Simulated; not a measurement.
# GePt2: structure types compared, part 2 of 3

Aim: relax 2 candidate structures of GePt2 by the same steps and rank them by energy.

DFT PBE, scalar-relativistic, plane waves, PAW.

### Step 3. Coarse relaxation (candidate A)

input.yaml

```yaml
crystal:
  lattice:
    - [1.6539052643, 0.9548826495, 4.9952169884]
    - [-1.6539052643, 0.9548826495, 4.9952169884]
    - [0.0, -1.9097652991, 4.9952169884]
  atoms:
    - { symbol: Ge, position: [0.0, 0.0, 0.0] }
    - { symbol: Pt, position: [0.75, 0.75, 0.75] }
    - { symbol: Pt, position: [0.25, 0.25, 0.25] }
basis:
  ecutwfc: 420
kpoints:
  mp_grid: { grid: [6, 6, 6] }
hamiltonian:
  xc: pbe
scf:
  occupations: { method: gaussian, width: 0.1 }
  lower_state_search: "off"
output:
  forces: true
  stress: true
  eigenvalues: true
relax:
  adjacent_minimum: "off"
  f_tol: 0.04
  max_steps: 70
  cell: { stress_tol: 0.4 }
```

What it wrote:

```text
Warning: RAYON_NUM_THREADS=1 ignored (pool sized by the plan → 1); use --threads N
basis.fft_grid_basis auto: the FFT boxes are laid along the combinations [[1, 0, -1], [0, 1, -1], [0, 0, 1]] of the cell's own vectors, 3.308, 3.308 and 5.348 Å long. The dense box has 24×24×36 points. Along the cell's own vectors, as sized, it would have 36×36×36, 2.25 times as many. Of the 12 symmetry operations that the crystal satisfies within crystal.symmetry.tolerance (time reversal apart; of a slab, those that keep its plane) the dense box along the cell's own vectors carries 12, and the one as laid loses 8 of those. basis.fft_grid_basis: typed keeps the cell's own vectors: state it where this run's energies or levels are differenced outside the engine with another run's, or held beside a run that keeps those vectors.
Engine: dft, aarch64-unknown-linux-gnu
Pseudopotentials: kind: paw
Pseudopotential: Ge, paw, valence charge 14, recommended cutoff 420 eV (normal), Ge.paw
Pseudopotential: Pt, paw, valence charge 18, recommended cutoff 420 eV (normal), Pt.paw
Functional definition: PBE
  parameter kappa = 0.804
  parameter beta = 0.06672455060314922
  exchange = pbe_x(kappa = kappa, mu = beta*pi^2/3)
  correlation = pbe_c(beta = beta)
Crystal: 3 atoms, lattice volume = 47.333 Å³
Basis set: ecut = 420 eV, 935 PW (Γ), FFT grids on a1−a3, a2−a3, a3, exchange–correlation on 48×48×72 points (8 copies of the dense FFT grid, shifted against one another)
Bands: 30, of which v1, the nominal top of the filled ones, is band 25 counted from 1 (24 counted from 0)
Symmetry: 12 space group operations
Space group: R-3m (ITA 166), of the structure as read, at distance tolerance 3.6e-5 Å
k-points: 32 of 216
Non-local potential: Ge, projectors of the file, l = 0: 2, l = 1: 2, l = 2: 3, l = 3: 1
Non-local potential: Pt, projectors of the file, l = 0: 3, l = 1: 2, l = 2: 2, l = 3: 1
PAW form: soft (Blöchl's): semilocal exchange-correlation on the pseudo side does not see the compensation charge
PAW one-centre angular grid: Ge, 590 points (default); XC on 64 Gauss nodes
PAW one-centre angular grid: Pt, 590 points (default); XC on 64 Gauss nodes
Initial density: superposition of atomic densities (neutral atoms: chi_scale 0, normalization atom), corrected by the library's trained network
Initial wavefunctions: pseudopotential atomic-orbital guess
Functional: x = pbe(κ = 0.804, μ = 0.2195149727645171), c = pbe(β = 0.06672455060314922)
SCF iter   1: F=—  HF=-29339.511484 eV  |F-HF|=—  |Δ(HF+E_count)|=         —  Δρ=4.83e-3  dr2=4.93e-3  ethr=1.77e-3  ⟨swp⟩=5.6  Hψ=3767  notcnv=0
preconditioner: auto → none  [insulator: Δε(μ)=0.128 eV  Ē_g=15.342 eV  σ=0.100 eV  W_gap=0.59  n_scr=16 (ndim 8)  ℏωp=31.5 eV  f_vac=0.000  D(μ)=1.33/eV (n_scr^D=8)  ε∞_Penn≈5.2]
SCF iter   2: F=—  HF=-29339.511729 eV  |F-HF|=—  |Δ(HF+E_count)|=   2.46e-4  Δρ=2.25e-3  dr2=7.59e-4  ethr=9.86e-6  ⟨swp⟩=2.7  Hψ=1938  notcnv=0
SCF iter   3: F=—  HF=-29339.511582 eV  |F-HF|=—  |Δ(HF+E_count)|=   1.48e-4  Δρ=8.44e-4  dr2=4.07e-4  ethr=1.52e-6  ⟨swp⟩=2.0  Hψ=1444  notcnv=0
SCF iter   4: F=—  HF=-29339.511491 eV  |F-HF|=—  |Δ(HF+E_count)|=   9.08e-5  Δρ=2.79e-4  dr2=9.10e-6  ethr=8.14e-7  ⟨swp⟩=2.0  Hψ=1304  notcnv=0
SCF iter   5: F=—  HF=-29339.511494 eV  |F-HF|=—  |Δ(HF+E_count)|=   3.31e-6  Δρ=4.11e-5  dr2=2.62e-7  ethr=1.82e-8  ⟨swp⟩=2.0  Hψ=1323  notcnv=0
SCF iter   6: F=-29339.511494 eV  HF=-29339.511494 eV  |F-HF|=4.07e-10  |Δ(HF+E_count)|=   1.77e-7  Δρ=8.22e-6  dr2=1.33e-8  ethr=2.00e-10  ⟨swp⟩=6.8  Hψ=4099  notcnv=0
SCF 1 converged in 6 iterations: F = -29339.511494 eV  dr2 = 1.33e-8
relax step   1: F+E_penalty+E_count = -29339.51149420 eV  Δ(F+E_penalty+E_count) = +0.000e0 eV  max|allowed force component| = 5.270e0 eV/Å  Δτ_max = 0.0000 Å  P = +41.681 GPa  Ω = 47.333 Å³  (6 SCF iters, dr2 threshold 1.00e-7 eV, accepted)
Crystal: 3 atoms, lattice volume = 50.733 Å³
Basis set: ecut = 420 eV, 989 PW (Γ), FFT grids on a1−a3, a2−a3, a3, exchange–correlation on 48×48×72 points (8 copies of the dense FFT grid, shifted against one another)
Initial density: handed on by an earlier stage of this run
Initial wavefunctions: those handed on with the density
iter 1 solved again at ethr=4.43e-4 eV; its pass at ethr=3.10e-3 eV (dr2=2.21e-1 eV) is discarded
SCF iter   1: F=—  HF=-29341.241256 eV  |F-HF|=—  |Δ(HF+E_count)|=         —  Δρ=2.69e-2  dr2=2.22e-1  ethr=4.43e-4  ⟨swp⟩=1.0  Hψ=5355  notcnv=0
preconditioner: auto → Kerker (q_TF=auto, 2.722 Å⁻¹)  [metal: Δε(μ)=0.048 eV  Ē_g=14.368 eV  σ=0.100 eV  W_gap=0.27  n_scr=22 (ndim 8)  ℏωp=30.4 eV  f_vac=0.000  D(μ)=1.66/eV (n_scr^D=14)]
SCF iter   2: F=—  HF=-29341.211866 eV  |F-HF|=—  |Δ(HF+E_count)|=   2.94e-2  Δρ=1.49e-2  dr2=6.44e-2  ethr=4.43e-4  ⟨swp⟩=2.0  Hψ=1088  notcnv=0
SCF iter   3: F=—  HF=-29341.202801 eV  |F-HF|=—  |Δ(HF+E_count)|=   9.07e-3  Δρ=3.76e-3  dr2=1.03e-2  ethr=1.29e-4  ⟨swp⟩=2.0  Hψ=1179  notcnv=0
SCF iter   4: F=—  HF=-29341.198723 eV  |F-HF|=—  |Δ(HF+E_count)|=   4.08e-3  Δρ=1.29e-3  dr2=1.27e-3  ethr=2.06e-5  ⟨swp⟩=2.0  Hψ=1339  notcnv=0
SCF iter   5: F=—  HF=-29341.198478 eV  |F-HF|=—  |Δ(HF+E_count)|=   2.46e-4  Δρ=4.97e-4  dr2=1.72e-4  ethr=2.53e-6  ⟨swp⟩=2.5  Hψ=1525  notcnv=0
SCF iter   6: F=—  HF=-29341.198471 eV  |F-HF|=—  |Δ(HF+E_count)|=   6.70e-6  Δρ=1.20e-4  dr2=8.48e-6  ethr=3.43e-7  ⟨swp⟩=2.1  Hψ=1324  notcnv=0
SCF iter   7: F=—  HF=-29341.198473 eV  |F-HF|=—  |Δ(HF+E_count)|=   1.88e-6  Δρ=3.18e-5  dr2=5.65e-7  ethr=1.70e-8  ⟨swp⟩=2.1  Hψ=1282  notcnv=0
SCF iter   8: F=-29341.198473 eV  HF=-29341.198473 eV  |F-HF|=6.57e-9  |Δ(HF+E_count)|=   1.18e-7  Δρ=8.52e-6  dr2=3.93e-8  ethr=6.00e-10  ⟨swp⟩=4.9  Hψ=3675  notcnv=0
SCF 2 converged in 8 iterations: F = -29341.198473 eV  dr2 = 3.93e-8
relax step   2: F+E_penalty+E_count = -29341.19847287 eV  Δ(F+E_penalty+E_count) = -1.687e0 eV  max|allowed force component| = 1.106e0 eV/Å  Δτ_max = 0.1933 Å  P = +6.161 GPa  Ω = 50.733 Å³  energy of the carried Pulay correction = -1.593e-3 eV  (8 SCF iters, dr2 threshold 3.00e-7 eV, accepted)
Crystal: 3 atoms, lattice volume = 50.193 Å³
Basis set: ecut = 420 eV, 983 PW (Γ), FFT grids on a1−a3, a2−a3, a3, exchange–correlation on 48×48×72 points (8 copies of the dense FFT grid, shifted against one another)
iter 1 solved again at ethr=3.11e-5 eV; its pass at ethr=3.10e-3 eV (dr2=1.56e-2 eV) is discarded
SCF iter   1: F=—  HF=-29341.287559 eV  |F-HF|=—  |Δ(HF+E_count)|=         —  Δρ=1.15e-2  dr2=1.53e-2  ethr=3.11e-5  ⟨swp⟩=1.6  Hψ=4627  notcnv=0
preconditioner: auto → Kerker (q_TF=auto, 2.727 Å⁻¹)  [metal: Δε(μ)=0.042 eV  Ē_g=14.446 eV  σ=0.100 eV  W_gap=0.23  n_scr=22 (ndim 8)  ℏωp=30.6 eV  f_vac=0.000  D(μ)=1.58/eV (n_scr^D=14)]
SCF iter   2: F=—  HF=-29341.286457 eV  |F-HF|=—  |Δ(HF+E_count)|=   1.10e-3  Δρ=6.30e-3  dr2=5.02e-3  ethr=3.06e-5  ⟨swp⟩=1.0  Hψ=960  notcnv=0
SCF iter   3: F=—  HF=-29341.286065 eV  |F-HF|=—  |Δ(HF+E_count)|=   3.92e-4  Δρ=5.29e-4  dr2=1.99e-4  ethr=1.00e-5  ⟨swp⟩=2.1  Hψ=1677  notcnv=0
SCF iter   4: F=—  HF=-29341.286017 eV  |F-HF|=—  |Δ(HF+E_count)|=   4.84e-5  Δρ=2.56e-4  dr2=4.23e-5  ethr=3.99e-7  ⟨swp⟩=2.0  Hψ=1245  notcnv=0
SCF iter   5: F=—  HF=-29341.286008 eV  |F-HF|=—  |Δ(HF+E_count)|=   9.12e-6  Δρ=8.33e-5  dr2=6.31e-6  ethr=8.46e-8  ⟨swp⟩=2.3  Hψ=1338  notcnv=0
SCF iter   6: F=—  HF=-29341.286007 eV  |F-HF|=—  |Δ(HF+E_count)|=   1.18e-6  Δρ=2.56e-5  dr2=4.36e-7  ethr=1.26e-8  ⟨swp⟩=2.0  Hψ=1453  notcnv=0
SCF iter   7: F=-29341.286007 eV  HF=-29341.286007 eV  |F-HF|=3.60e-9  |Δ(HF+E_count)|=   5.06e-8  Δρ=7.45e-6  dr2=3.50e-8  ethr=6.00e-10  ⟨swp⟩=4.5  Hψ=3328  notcnv=0
SCF 3 converged in 7 iterations: F = -29341.286007 eV  dr2 = 3.50e-8
relax step   3: F+E_penalty+E_count = -29341.28600677 eV  Δ(F+E_penalty+E_count) = -8.753e-2 eV  max|allowed force component| = 1.521e-2 eV/Å  Δτ_max = 0.0768 Å  P = +6.633 GPa  Ω = 50.193 Å³  energy of the carried Pulay correction = -1.347e-3 eV  (7 SCF iters, dr2 threshold 3.00e-7 eV, accepted)
[... from here on, the SCF cycles and remarks between the steps are left out ...]
relax step   4: F+E_penalty+E_count = -29341.35856646 eV  Δ(F+E_penalty+E_count) = -7.256e-2 eV  max|allowed force component| = 7.889e-2 eV/Å  Δτ_max = 0.0123 Å  P = +1.278 GPa  Ω = 51.905 Å³  energy of the carried Pulay correction = -2.117e-3 eV  (6 SCF iters, dr2 threshold 3.00e-7 eV, accepted)
relax step   5: F+E_penalty+E_count = -29341.44211265 eV  Δ(F+E_penalty+E_count) = -8.355e-2 eV  max|allowed force component| = 1.342e-1 eV/Å  Δτ_max = 0.0201 Å  P = -2.412 GPa  Ω = 53.030 Å³  energy of the carried Pulay correction = -2.608e-3 eV  (6 SCF iters, dr2 threshold 3.00e-7 eV, accepted)
relax step   6: F+E_penalty+E_count = -29341.54161024 eV  Δ(F+E_penalty+E_count) = -9.950e-2 eV  max|allowed force component| = 2.827e-1 eV/Å  Δτ_max = 0.0135 Å  P = -3.697 GPa  Ω = 52.927 Å³  energy of the carried Pulay correction = -2.564e-3 eV  (7 SCF iters, dr2 threshold 3.00e-7 eV, accepted)
relax step   7: F+E_penalty+E_count = -29341.65029946 eV  Δ(F+E_penalty+E_count) = -1.087e-1 eV  max|allowed force component| = 5.140e-1 eV/Å  Δτ_max = 0.0228 Å  P = -1.869 GPa  Ω = 51.638 Å³  energy of the carried Pulay correction = -1.999e-3 eV  (7 SCF iters, dr2 threshold 3.00e-7 eV, accepted)
relax step   8: F+E_penalty+E_count = -29341.76214886 eV  Δ(F+E_penalty+E_count) = -1.118e-1 eV  max|allowed force component| = 4.254e-1 eV/Å  Δτ_max = 0.0550 Å  P = -0.359 GPa  Ω = 50.291 Å³  energy of the carried Pulay correction = -1.392e-3 eV  (6 SCF iters, dr2 threshold 3.00e-7 eV, accepted)
relax step   9: F+E_penalty+E_count = -29341.58153141 eV  Δ(F+E_penalty+E_count) = +1.806e-1 eV  max|allowed force component| = 1.538e0 eV/Å  Δτ_max = 0.1948 Å  P = +9.892 GPa  Ω = 48.752 Å³  energy of the carried Pulay correction = -6.782e-4 eV  (6 SCF iters, dr2 threshold 3.00e-7 eV, rejected (line search))
relax step  10: F+E_penalty+E_count = -29341.78765288 eV  Δ(F+E_penalty+E_count) = -2.550e-2 eV  max|allowed force component| = 6.089e-2 eV/Å  Δτ_max = 0.0615 Å  P = -0.533 GPa  Ω = 49.837 Å³  energy of the carried Pulay correction = -1.184e-3 eV  (7 SCF iters, accepted)
relax step  11: F+E_penalty+E_count = -29341.78794308 eV  Δ(F+E_penalty+E_count) = -2.902e-4 eV  max|allowed force component| = 1.053e-2 eV/Å  Δτ_max = 0.0032 Å  P = +0.642 GPa  Ω = 49.670 Å³  energy of the carried Pulay correction = -1.107e-3 eV  (4 SCF iters, dr2 threshold 3.00e-7 eV, accepted)
relax step  12: F+E_penalty+E_count = -29341.78668177 eV  Δ(F+E_penalty+E_count) = +1.261e-3 eV  max|allowed force component| = 7.685e-2 eV/Å  Δτ_max = 0.0046 Å  P = -0.910 GPa  Ω = 50.053 Å³  energy of the carried Pulay correction = -1.283e-3 eV  (5 SCF iters, dr2 threshold 3.00e-7 eV, rejected (line search))
relax step  13: F+E_penalty+E_count = -29341.78819874 eV  Δ(F+E_penalty+E_count) = -2.557e-4 eV  max|allowed force component| = 6.029e-4 eV/Å  Δτ_max = 0.0004 Å  P = +0.009 GPa  Ω = 49.774 Å³  energy of the carried Pulay correction = -1.155e-3 eV  (6 SCF iters, accepted)
relax step  14: F+E_penalty+E_count = -29341.96403270 eV  Δ(F+E_penalty+E_count) = -1.758e-1 eV  max|allowed force component| = 7.071e-3 eV/Å  Δτ_max = 0.0000 Å  P = +5.489 GPa  Ω = 49.774 Å³  stress off target by 8.17e0 GPa  SCF on the basis re-selected at this cell (its energy is not comparable with the rows above)  (7 SCF iters)
relax step  15: F+E_penalty+E_count = -29342.03526539 eV  Δ(F+E_penalty+E_count) = -7.123e-2 eV  max|allowed force component| = 3.552e-2 eV/Å  Δτ_max = 0.0271 Å  P = +3.842 GPa  Ω = 50.036 Å³  energy of the carried Pulay correction = -1.387e-4 eV  (5 SCF iters, dr2 threshold 3.00e-7 eV, accepted)
relax step  16: F+E_penalty+E_count = -29342.09613920 eV  Δ(F+E_penalty+E_count) = -6.087e-2 eV  max|allowed force component| = 7.594e-2 eV/Å  Δτ_max = 0.0363 Å  P = +2.763 GPa  Ω = 50.287 Å³  energy of the carried Pulay correction = -2.882e-4 eV  (5 SCF iters, dr2 threshold 3.00e-7 eV, accepted)
relax step  17: F+E_penalty+E_count = -29342.10460295 eV  Δ(F+E_penalty+E_count) = -8.464e-3 eV  max|allowed force component| = 5.924e-3 eV/Å  Δτ_max = 0.0189 Å  P = -0.154 GPa  Ω = 51.085 Å³  energy of the carried Pulay correction = -6.942e-4 eV  (5 SCF iters, dr2 threshold 3.00e-7 eV, accepted)
Basis set: ecut = 420 eV, 965 PW (Γ), FFT grids on a1−a3, a2−a3, a3, exchange–correlation on 60×60×60 points (8 copies of the dense FFT grid, shifted against one another)
iter 1 solved again at ethr=1.10e-7 eV; its pass at ethr=3.10e-3 eV (dr2=5.51e-5 eV) is discarded
SCF iter   1: F=—  HF=-29342.101640 eV  |F-HF|=—  |Δ(HF+E_count)|=         —  Δρ=1.30e-3  dr2=2.08e-5  ethr=1.10e-7  ⟨swp⟩=3.8  Hψ=6019  notcnv=0
preconditioner: auto → LDOS  [insulator: Δε(μ)=0.118 eV  Ē_g=14.795 eV  σ=0.100 eV  W_gap=0.57  n_scr=14 (ndim 8)  ℏωp=30.3 eV  f_vac=0.026  D(μ)=1.44/eV (n_scr^D=14)  ε∞_Penn≈5.2  β→1.0]
SCF iter   2: F=—  HF=-29342.105342 eV  |F-HF|=—  |Δ(HF+E_count)|=   3.70e-3  Δρ=5.43e-5  dr2=1.70e-6  ethr=4.16e-8  ⟨swp⟩=2.2  Hψ=1307  notcnv=0
SCF iter   3: F=—  HF=-29342.105344 eV  |F-HF|=—  |Δ(HF+E_count)|=   1.33e-6  Δρ=3.57e-5  dr2=6.84e-7  ethr=3.40e-9  ⟨swp⟩=2.0  Hψ=1684  notcnv=0
SCF iter   4: F=—  HF=-29342.105343 eV  |F-HF|=—  |Δ(HF+E_count)|=   2.29e-7  Δρ=7.65e-6  dr2=1.93e-8  ethr=1.37e-9  ⟨swp⟩=2.0  Hψ=1503  notcnv=0
SCF iter   5: F=-29342.105343 eV  HF=-29342.105343 eV  |F-HF|=1.49e-9  |Δ(HF+E_count)|=   2.72e-9  Δρ=1.67e-6  dr2=1.76e-9  ethr=3.84e-12  ⟨swp⟩=5.8  Hψ=4063  notcnv=0
SCF 18 converged in 5 iterations: F = -29342.105343 eV  dr2 = 1.76e-9
relax step  18: F+E_penalty+E_count = -29342.10534344 eV  Δ(F+E_penalty+E_count) = -7.405e-4 eV  max|allowed force component| = 5.282e-3 eV/Å  Δτ_max = 0.0000 Å  P = -0.162 GPa  Ω = 51.085 Å³  stress off target by 1.77e-1 GPa  SCF on the basis re-selected at this cell (its energy is not comparable with the rows above)  (5 SCF iters)
basis re-selected at this cell: Δ(F+E_penalty+E_count) = -7.405e-4 eV, ΔP = -0.007 GPa vs the last step (what re-selecting the basis moved, of the pressure what is left beyond the Pulay correction that the steps carried, after the strain that the cell walked since its last selection, with what the two solves' SCF thresholds leave and, on support functions, any second-order correction that the steps lacked; it is no measure of the basis error at this ecutwfc). The dense FFT grid was sized anew with the basis: this SCF ran on 30×30×30 points, the steps before it on 27×27×30, so part of this shift can come from that change (see relax.cell in the input reference). This SCF's stress stands 1.77e-1 GPa from its target on what of the cell is left free (relax.cell.stress_tol is 4.00e-1 GPa) and its largest allowed force component is 5.28e-3 eV/Å (relax.f_tol is 4.00e-2 eV/Å): within both
SCF converged after 5 iterations
Free energy (F): -29342.105343 eV
Harris-Foulkes:  -29342.105343 eV  (|F-HF|=1.49e-9)
Internal energy: -29342.098127 eV  (E = F + TS)
E sigma→0 (E₀):  -29342.101735 eV
Entropy (-TS):   -0.007216 eV (-2.405 meV/atom)
Fermi energy:    17.943456 eV
--- Per-component energies (eV) ---
  E_band       = -494.796181
  E_kinetic    = 1389.084024
  E_local      = -5741.276645  (includes V_loc(G=0)·N_el)
  E_nonlocal   = 820.610261
  E_hartree    = 2301.135971
  E_xc         = -599.456803
  E_vxc        = -670.856320  (∫ρ·V_xc dr)
  E_paw        = -20930.792677  (= ΣΔE_a)
  E_vpaw       = -894.629613  (= ΣTr[D̂ρ^β])
  E_aug_tail   = 0.000684  (compensation charges beyond the density's cutoff)
  E_ewald      = -6581.402942
  E_smearing   = -0.007216  (= −TS)
  E_closure    = 0.000000  (closes the sum)
  Σ components = -29342.105343   (vs F -29342.105343, Δ=0.00e0)
--- Forces (eV/Å), atoms counted from 1 ---
  atom   1  Ge     0.00000000    -0.00000000    -0.00000000
  atom   2  Pt     0.00000000    -0.00000000     0.00528209
  atom   3  Pt     0.00000000     0.00000000    -0.00528209
  max |Σ_I F_I| component: 3.29e-32 eV/Å
--- Stress (GPa, compression-positive) ---
       -0.177254       0.000000       0.000000
        0.000000      -0.177254      -0.000000
       -0.000000      -0.000000      -0.130560
  P = ⅓ Tr σ = -0.1617 GPa (-1.617 kbar)
--- Band table (eV; the first three rows and the last of 32) ---
  k-point 0: bands = ["-80.8891", "-80.8754", "-35.1872", "-35.1872", "-35.1869", "-35.0809", "-35.0809", "-35.0807", "-7.3034", "-7.3034", "-7.3034", "-7.2766", "-7.2766", "5.5979", "11.5579", "11.5579", "11.5608", "12.3845", "12.3845", "15.9168", "15.9188", "15.9188", "17.2005", "17.2005", "19.3210", "22.4453", "22.4453", "22.4580", "22.6311", "22.6311"]
  k-point 1: bands = ["-80.8881", "-80.8763", "-35.1806", "-35.1802", "-35.1800", "-35.0888", "-35.0881", "-35.0880", "-7.3054", "-7.3038", "-7.3038", "-7.2760", "-7.2760", "5.9258", "11.4633", "11.7350", "11.7367", "12.6035", "12.6045", "15.5647", "15.6850", "15.6868", "16.5845", "16.5860", "19.0114", "20.0678", "21.8980", "21.9038", "23.6159", "23.7689"]
  k-point 2: bands = ["-80.8856", "-80.8788", "-35.1625", "-35.1611", "-35.1609", "-35.1099", "-35.1079", "-35.1078", "-7.3095", "-7.3045", "-7.3045", "-7.2749", "-7.2749", "6.7266", "11.3209", "12.1868", "12.1869", "13.2336", "13.2365", "14.8459", "15.0507", "15.0535", "15.4138", "15.4183", "16.2439", "20.4618", "21.6257", "21.6312", "24.7650", "24.7690"]
  k-point 31: bands = ["-80.8822", "-80.8822", "-35.1381", "-35.1353", "-35.1348", "-35.1348", "-35.1346", "-35.1346", "-7.3116", "-7.3048", "-7.3048", "-7.2743", "-7.2743", "7.2499", "11.2637", "12.5195", "12.5195", "13.9527", "13.9527", "14.4784", "14.5296", "14.5296", "14.5809", "14.5809", "15.0116", "20.6514", "21.5370", "21.5370", "24.9824", "24.9824"]
--- Relaxed structure (16 steps of the walk, 14 accepted, 2 SCFs on fresh bases) ---
  F+E_penalty+E_count = -29342.10534344 eV   max|allowed force component| = 5.282e-3 eV/Å   (the final SCF, on the basis selected at the relaxed cell)
  cell:  # Å, volume = 51.0852 Å³
    - [2.0828848397695836, 1.202554122920618, 3.3991752797256205]
    - [-2.0828848397695836, 1.202554122920618, 3.3991752797256205]
    - [-1.1094739615842776e-33, -2.4051082458752613, 3.399175279713584]
  atoms:
    - { symbol: Ge, position: [-1.5434528937192281e-19, -1.5434528937192178e-19, -1.5434528936898283e-19] }
    - { symbol: Pt, position: [0.749929519703801, 0.749929519703801, 0.7499295197038007] }
    - { symbol: Pt, position: [0.25007048029619877, 0.25007048029619877, 0.25007048029619877] }
```

Run time: 48 s. Hardware: 1 thread of an Arm CPU, shared host; peak memory 0.36 GiB.

Step by step:

```
step  E - E(step 1) (eV/cell)  largest force component (eV/Å)  pressure (GPa)  volume (Å³)
   1                   0.0000                          5.2697           41.68        47.33
   2                  -1.6870                          1.1063            6.16        50.73
   3                  -1.7745                          0.0152            6.63        50.19
   4                  -1.8471                          0.0789            1.28        51.90
   5                  -1.9306                          0.1342           -2.41        53.03
   6                  -2.0301                          0.2827           -3.70        52.93
   7                  -2.1388                          0.5140           -1.87        51.64
   8                  -2.2507                          0.4254           -0.36        50.29
   9                  -2.0700                          1.5379            9.89        48.75
  10                  -2.2762                          0.0609           -0.53        49.84
  11                  -2.2764                          0.0105            0.64        49.67
  12                  -2.2752                          0.0769           -0.91        50.05
  13                  -2.2767                          0.0006            0.01        49.77
  14                  -2.4525                          0.0071            5.49        49.77
  15                  -2.5238                          0.0355            3.84        50.04
  16                  -2.5846                          0.0759            2.76        50.29
  17                  -2.5931                          0.0059           -0.15        51.09
  18                  -2.5938                          0.0053           -0.16        51.09
```

Step 1 is the start. Steps 14, 18 each repeat the geometry before them on a plane-wave basis chosen anew, so the energy can jump there without any move. The walk judges its steps with a correction for the finite basis (Pulay term) that this column leaves out, so accepted steps can climb here and lower ones be refused.

Lengths and angles in the start's conventional setting:

|  | before | after | change |
| --- | --- | --- | --- |
| a (Å) | 3.308 | 4.166 | +25.9 % |
| b (Å) | 3.308 | 4.166 | +25.9 % |
| c (Å) | 14.986 | 10.198 | -32.0 % |
| volume (Å³/atom) | 15.78 | 17.03 | +7.9 % |
| shortest distance (Å) | 2.282 | 2.550 | +11.8 % |
| space group (0.01 Å) | R-3m | Fm-3m | changed |

Forces and stress were held to the start's 12 operations: a distortion of lower symmetry was not tested.

(Continued in part 3 of 3.)
